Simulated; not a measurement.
# CaFeSeO: the cost of one run

Method: DFT PBE+U (U_eff = 4 eV on Fe 3d), scalar-relativistic, plane waves, PAW.

## 1. The system as given

The structure is orthorhombic, space group Pnma (No. 62). The conventional cell has a = 6.034 Å, b = 3.937 Å, c = 13.494 Å, α = 90.00°, β = 90.00°, γ = 90.00°. Around Ca (site symmetry m) lie 2 O at 2.33 Å and 4 Se at 2.98 to 3.09 Å. Fe (site symmetry m) is surrounded by 2 O at 1.97 to 1.98 Å and 2 Se at 2.63 Å. Se (site symmetry m) has 2 Fe at 2.63 Å and 4 Ca at 2.98 to 3.09 Å as nearest neighbours. Around O (site symmetry m) lie 2 Fe at 1.97 to 1.98 Å and 2 Ca at 2.33 Å.

As a file:

```
Ca Fe Se O
1.0
     6.03420    0.00000    0.00000
     0.00000    3.93730    0.00000
     0.00000    0.00000   13.49444
Ca Fe Se O
4 4 4 4
Direct
  0.24889 0.25000 0.41842
  0.74889 0.25000 0.08158
  0.75111 0.75000 0.58158
  0.25111 0.75000 0.91842
  0.11235 0.25000 0.70558
  0.61235 0.25000 0.79442
  0.88765 0.75000 0.29442
  0.38765 0.75000 0.20558
  0.24229 0.25000 0.09441
  0.74229 0.25000 0.40558
  0.75771 0.75000 0.90558
  0.25771 0.75000 0.59442
  0.29273 0.25000 0.82742
  0.79273 0.25000 0.67258
  0.70727 0.75000 0.17258
  0.20727 0.75000 0.32742
```

Starting moments: Fe 4.00 μB.

## 2. First run, at the start cell

input.yaml reads:

```yaml
crystal:
  lattice:
    - [6.034201, 0.0, 0.0]
    - [0.0, 3.937303, 0.0]
    - [0.0, 0.0, 13.494444]
  atoms:
    - { symbol: Ca, position: [0.248886, 0.25, 0.418424] }
    - { symbol: Ca, position: [0.748886, 0.25, 0.081576] }
    - { symbol: Ca, position: [0.751114, 0.75, 0.581576] }
    - { symbol: Ca, position: [0.251114, 0.75, 0.918424] }
    - { symbol: Fe, position: [0.112355, 0.25, 0.705581], spin: 4.0 }
    - { symbol: Fe, position: [0.612355, 0.25, 0.794419], spin: 4.0 }
    - { symbol: Fe, position: [0.887645, 0.75, 0.294419], spin: 4.0 }
    - { symbol: Fe, position: [0.387645, 0.75, 0.205581], spin: 4.0 }
    - { symbol: Se, position: [0.242292, 0.25, 0.094415] }
    - { symbol: Se, position: [0.742292, 0.25, 0.405585] }
    - { symbol: Se, position: [0.757708, 0.75, 0.905585] }
    - { symbol: Se, position: [0.257708, 0.75, 0.594415] }
    - { symbol: O, position: [0.292734, 0.25, 0.827416] }
    - { symbol: O, position: [0.792734, 0.25, 0.672584] }
    - { symbol: O, position: [0.707266, 0.75, 0.172584] }
    - { symbol: O, position: [0.207266, 0.75, 0.327416] }
basis:
  ecutwfc: 420
  ecutrho_ratio: 4
kpoints:
  mp_grid: { grid: [3, 4, 1] }
hamiltonian:
  xc: pbe
  hubbard: { sites: [{ species: Fe, l: d, u_eff: 4.0 }] }
scf:
  occupations: { method: gaussian, width: 0.05 }
output:
  forces: true
  stress: true
  eigenvalues: true
  populations: true
  hubbard: { sites: [{ species: Fe, l: d }] }
magnetization:
  spin_polarized: true
```

Run with:

```
> dft run input.yaml --threads 8 --pin off --max-ram 22528MiB --backend cpu --events-out ev --progress --plain --runs-dir out
```

What time and memory should one allow on 8 threads of Arm Neoverse V2, shared host?

About 30 s, with a peak of 2.5 GiB.
